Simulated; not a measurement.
# In2PN: the cost of one run

Program: an electronic-structure code. Level of theory: DFT r2SCAN, scalar-relativistic, plane waves, PAW. These are calculated values, not measurements.

3 further runs of the same task are left out: 1 that didn't finish, 2 set aside as unsound or not needed.

## (1) The starting structure

The structure is trigonal, space group R3m (No. 160). The conventional cell has a = 3.930 Å, b = 3.930 Å, c = 19.262 Å, α = 90.00°, β = 90.00°, γ = 120.00°. Ga (site symmetry 3m) is surrounded by 3 P at 2.39 Å and 1 As at 2.45 Å. Ga (site symmetry 3m) has 1 P at 2.36 Å and 3 As at 2.42 Å as nearest neighbours. P (site symmetry 3m) has 4 Ga at 2.36 to 2.39 Å as nearest neighbours. As (site symmetry 3m) has 4 Ga at 2.42 to 2.45 Å as nearest neighbours.

As a file:

```cif
data_structure
_symmetry_space_group_name_H-M 'R3m:H'
_symmetry_Int_Tables_number 160
_cell_length_a 3.9297
_cell_length_b 3.9297
_cell_length_c 19.2615
_cell_angle_alpha 90.000
_cell_angle_beta 90.000
_cell_angle_gamma 120.000
_cell_volume 257.59
loop_
_atom_site_label
_atom_site_type_symbol
_atom_site_symmetry_multiplicity
_atom_site_Wyckoff_symbol
_atom_site_fract_x
_atom_site_fract_y
_atom_site_fract_z
_atom_site_occupancy
Ga1 Ga 3 a 0.00000 0.00000 0.00239 1
Ga2 Ga 3 a 0.33333 0.66667 0.16419 1
P1 P 3 a 0.33333 0.66667 0.04162 1
As1 As 3 a 0.66667 0.33333 0.20847 1
```

It goes back to an entry of the Materials Project, which need not be the stable form.

It is the result of an earlier relaxation at this level (volume 21.47 Å³/atom; gap on the mesh: 1.46 eV).

## (2) Swap As → N, Ga → In

In2PN starts from the relaxed positions of Ga2AsP, with all lengths scaled by 0.989, a guess from tabulated radii.

## (3) A first look at the start (In2PN)

input.yaml reads:

```yaml
crystal:
  lattice:
    - [1.9427365272, 1.1216394569, 6.3483099772]
    - [-1.9427365272, 1.1216394569, 6.3483099772]
    - [0.0, -2.2432789139, 6.3483099772]
  atoms:
    - { symbol: In, position: [0.997612664, 0.997612664, 0.997612664] }
    - { symbol: In, position: [0.5024770879, 0.5024770879, 0.5024770879] }
    - { symbol: P, position: [0.625050415, 0.625050415, 0.625050415] }
    - { symbol: "N", position: [0.1248598231, 0.1248598231, 0.1248598231] }
basis:
  ecutwfc: 500
kpoints:
  mp_grid: { grid: [6, 6, 6] }
hamiltonian:
  xc: r2scan
scf:
  occupations: { method: gaussian, width: 0.1 }
output:
  forces: true
  stress: true
  eigenvalues: true
```

Started as:

```sh
$ dft run input.yaml --threads 1 --pin off --max-ram 2560MiB --backend cpu --events-out ev --progress --plain --runs-dir out
```

What time and memory should one allow on 1 thread of Arm Neoverse V1, shared host?

About 17 s, with a peak of 0.5 GiB.
